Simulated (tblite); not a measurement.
# BAsH3F (SMILES FB[AsH2]) at IPEA1-xTB

What is the vertical ionisation energy of BAsH3F at IPEA1-xTB? The job is set up through a Python script.

The results are computed with tblite 0.8.0.

24 further runs of the same task are left out: 24 set aside as unsound or not needed.

## 1. The molecule

The species is BAsH3F (6 atoms), meant as a singlet with charge 0. As SMILES, `FB[AsH2]`. Geometry: a GFN2-xTB relaxation, a rough one for these elements and not checked as a minimum. This is one conformer, not always the lowest.

Bond lengths: F1–B2 1.313 Å, B2–As3 2.036 Å, B2–H4 1.178 Å, As3–H5 1.505 Å, As3–H6 1.505 Å. Angles: F1–B2–As3 119.3°, F1–B2–H4 115.0°, As3–B2–H4 125.7°, B2–As3–H5 91.4°, B2–As3–H6 91.5°, H5–As3–H6 87.6°.

## 2. Energy and forces at IPEA1-xTB

Input file geom.xyz:

```xyz
6

F     -1.941510    -0.134700    -0.706100
B     -0.749720    -0.392740    -0.218410
As     0.567130     1.135460     0.055940
H     -0.544000    -1.527880     0.020520
H      1.685610     0.329790    -0.547670
H      0.982490     0.590070     1.395710
```

Input file run.py:

```python
import json
import numpy as np
from tblite.interface import Calculator
from tblite.interface import symbols_to_numbers

symbols = list(map(str, np.loadtxt("geom.xyz", skiprows=2, usecols=0, dtype=str, ndmin=1)))
numbers = np.array(symbols_to_numbers(symbols))
positions = np.loadtxt("geom.xyz", skiprows=2, usecols=(1, 2, 3), ndmin=2) / 0.529177210903

calc = Calculator("IPEA1-xTB", numbers, positions, charge=0, uhf=0)
calc.set("accuracy", 0.1)
calc.add("spin-polarization", 1.0)
result = calc.singlepoint()

print(f"Total energy: {result.get('energy') * 2625.4996:.8f} kJ/mol")
eps = np.atleast_2d(result.get("orbital-energies")) * 27.211386
occ = np.atleast_2d(result.get("orbital-occupations"))
filled = occ.sum(axis=0) if eps.shape[0] == 1 else occ[0]
homo = np.nonzero(filled > 0.5)[0].max()
print("  MO   occupation   energy/eV")
for i in range(max(0, homo - 4), min(eps.shape[1], homo + 5)):
    print(f"{i + 1:4d} {filled[i]:10.4f} {eps[0, i]:12.4f}")
mu = result.get("dipole") * 2.541746
print(f"Dipole moment: {np.linalg.norm(mu):.4f} D, components " + " ".join(f"{c:.4f}" for c in mu))
q = result.get("charges")
g = result.get("gradient")
print("atom     charge      dE/dx        dE/dy        dE/dz   (Eh/bohr)")
for i, s in enumerate(symbols):
    print(f"{s:<2}{i + 1:<3} {q[i]:9.4f} {g[i, 0]:12.7f} {g[i, 1]:12.7f} {g[i, 2]:12.7f}")
print(f"gradient norm {np.linalg.norm(g):.6f} Eh/bohr")
out = {k: np.asarray(result.get(k)).tolist() for k in ("energy", "gradient", "charges", "dipole", "orbital-energies", "orbital-occupations")}
out.update(symbols=symbols, positions=(positions * 0.529177210903).tolist())
json.dump(out, open("results.json", "w"))
```

Started as:

```sh
$ python run.py
```

The log of the run:

```text
------------------------------------------------------------
  cycle        total energy    energy error   density error
------------------------------------------------------------
      1     -11.45472087028  -1.1523001E+01   2.7346707E-01
      2     -11.52504155927  -7.0320689E-02   1.6961969E-01
      3     -11.53102229972  -5.9807405E-03   8.9038135E-02
      4     -11.53910940310  -8.0871034E-03   3.6175035E-03
      5     -11.53916932198  -5.9918883E-05   6.9929788E-04
      6     -11.53917062181  -1.2998293E-06   2.9469700E-04
      7     -11.53917063682  -1.5007165E-08   1.0726921E-04
      8     -11.53917065093  -1.4113869E-08   3.1042038E-05
      9     -11.53917065583  -4.8977018E-09   2.4819852E-07
------------------------------------------------------------

 total:                                   0.004 sec
Total energy: -30296.08794121 kJ/mol
  MO   occupation   energy/eV
   5     1.0000     -16.9644
   6     1.0000     -15.7462
   7     1.0000     -13.7307
   8     1.0000     -13.1766
   9     1.0000     -11.8540
  10     0.0000      -7.9601
  11     0.0000      -6.5325
  12     0.0000      -5.5314
  13     0.0000      -5.2427
Dipole moment: 1.1630 D, components 0.9361 -0.5502 0.4167
atom     charge      dE/dx        dE/dy        dE/dz   (Eh/bohr)
F 1     -0.1112   -0.0039431   -0.0042173   -0.0009063
B 2      0.0781   -0.0026925   -0.0161208    0.0015441
As3     -0.0244   -0.0038415    0.0232045   -0.0046183
H 4     -0.0065   -0.0014481    0.0131720   -0.0025466
H 5      0.0326    0.0083704   -0.0088374   -0.0032370
H 6      0.0315    0.0035548   -0.0072010    0.0097641
gradient norm 0.037132 Eh/bohr
```

Wall time 0.18 s (1 thread of Intel Xeon at 2.70GHz, shared host).

## 3. The doublet cation at the same level

Input file input.xyz:

```xyz
6
start geometry
F     -1.941510    -0.134700    -0.706100
B     -0.749720    -0.392740    -0.218410
As     0.567130     1.135460     0.055940
H     -0.544000    -1.527880     0.020520
H      1.685610     0.329790    -0.547670
H      0.982490     0.590070     1.395710
```

Input file xtb_job.py:

```python
import json
import numpy as np
from tblite.interface import Calculator
from tblite.interface import symbols_to_numbers

symbols = list(map(str, np.loadtxt("input.xyz", skiprows=2, usecols=0, dtype=str, ndmin=1)))
numbers = np.array(symbols_to_numbers(symbols))
positions = np.loadtxt("input.xyz", skiprows=2, usecols=(1, 2, 3), ndmin=2) / 0.5291772

xtb = Calculator("IPEA1-xTB", numbers, positions, charge=1, uhf=1)
xtb.set("verbosity", 0)
xtb.set("accuracy", 0.1)
xtb.add("spin-polarization", 1.0)
result = xtb.singlepoint()

print(f"Total energy: {result.get('energy') * 27.211386:.8f} eV")
eps = np.atleast_2d(result.get("orbital-energies")) * 27.211386
occ = np.atleast_2d(result.get("orbital-occupations"))
filled = occ.sum(axis=0) if eps.shape[0] == 1 else occ[0]
homo = np.nonzero(filled > 0.5)[0].max()
print("  MO   occupation   energy/eV")
for i in range(max(0, homo - 4), min(eps.shape[1], homo + 5)):
    print(f"{i + 1:4d} {filled[i]:10.4f} {eps[0, i]:12.4f}")
mu = result.get("dipole") * 2.541746
print(f"|mu|: {np.linalg.norm(mu):.4f} D, components " + " ".join(f"{c:.4f}" for c in mu))
q = result.get("charges")
g = result.get("gradient")
print("atom     charge      dE/dx        dE/dy        dE/dz   (Eh/bohr)")
for i, s in enumerate(symbols):
    print(f"{s:<2}{i + 1:<3} {q[i]:9.4f} {g[i, 0]:12.7f} {g[i, 1]:12.7f} {g[i, 2]:12.7f}")
print(f"gradient norm {np.linalg.norm(g):.6f} Eh/bohr")
out = {k: np.asarray(result.get(k)).tolist() for k in ("energy", "gradient", "charges", "dipole", "orbital-energies", "orbital-occupations")}
out.update(symbols=symbols, positions=(positions * 0.529177210903).tolist())
json.dump(out, open("results.json", "w"))
```

Started as:

```sh
$ python xtb_job.py
```

The log of the run:

```text
Total energy: -299.19329917 eV
  MO   occupation   energy/eV
   5     1.0000     -22.4714
   6     1.0000     -21.4655
   7     1.0000     -19.7550
   8     1.0000     -19.2900
   9     1.0000     -18.1491
  10     0.0000     -13.9043
  11     0.0000     -12.7656
  12     0.0000     -11.9962
  13     0.0000     -10.6632
|mu|: 2.2813 D, components 1.7711 1.3583 0.4718
atom     charge      dE/dx        dE/dy        dE/dz   (Eh/bohr)
F 1      0.0070   -0.0345399    0.0000194   -0.0130733
B 2      0.2124    0.0493184   -0.0261137    0.0223616
As3      0.2841   -0.0101342    0.0593168   -0.0118486
H 4      0.1474   -0.0125513    0.0065850   -0.0057041
H 5      0.1748    0.0060415   -0.0205392   -0.0014681
H 6      0.1744    0.0018656   -0.0192683    0.0097325
gradient norm 0.099515 Eh/bohr
```

Run time: 0.26 s. Hardware: 1 thread of Intel Xeon at 2.70GHz, shared host.

## 4. Outcome

Level: IPEA1-xTB.

| quantity | value |
| --- | --- |
| singlet BAsH3F: total energy | -11.53917 Eh |
| singlet BAsH3F: dipole moment | 1.16 D |
| singlet BAsH3F: HOMO energy | -11.85 eV |
| singlet BAsH3F: LUMO energy | -7.96 eV |
| singlet BAsH3F: HOMO–LUMO gap | 3.89 eV |
| singlet BAsH3F: largest force on an atom | 1.233 eV/Å |
| doublet cation: total energy | -10.99515 Eh |
| doublet cation: HOMO energy (as the program lists it) | -18.15 eV |
| doublet cation: LUMO energy (as the program lists it) | -13.90 eV |
| doublet cation: largest force on an atom | 3.154 eV/Å |
| vertical ionisation energy (to the doublet cation) | 14.804 eV |

What this shows: Removing an electron at fixed nuclei costs 14.80 eV (1428 kJ/mol). The largest force (singlet BAsH3F) is 1.23 eV/Å: the shape isn't a stationary point for this species at this level. No empirical shift is applied, and without it xTB methods put this difference several eV too high. Mulliken charges (singlet BAsH3F) run from -0.11 on F1 to +0.08 on B2.
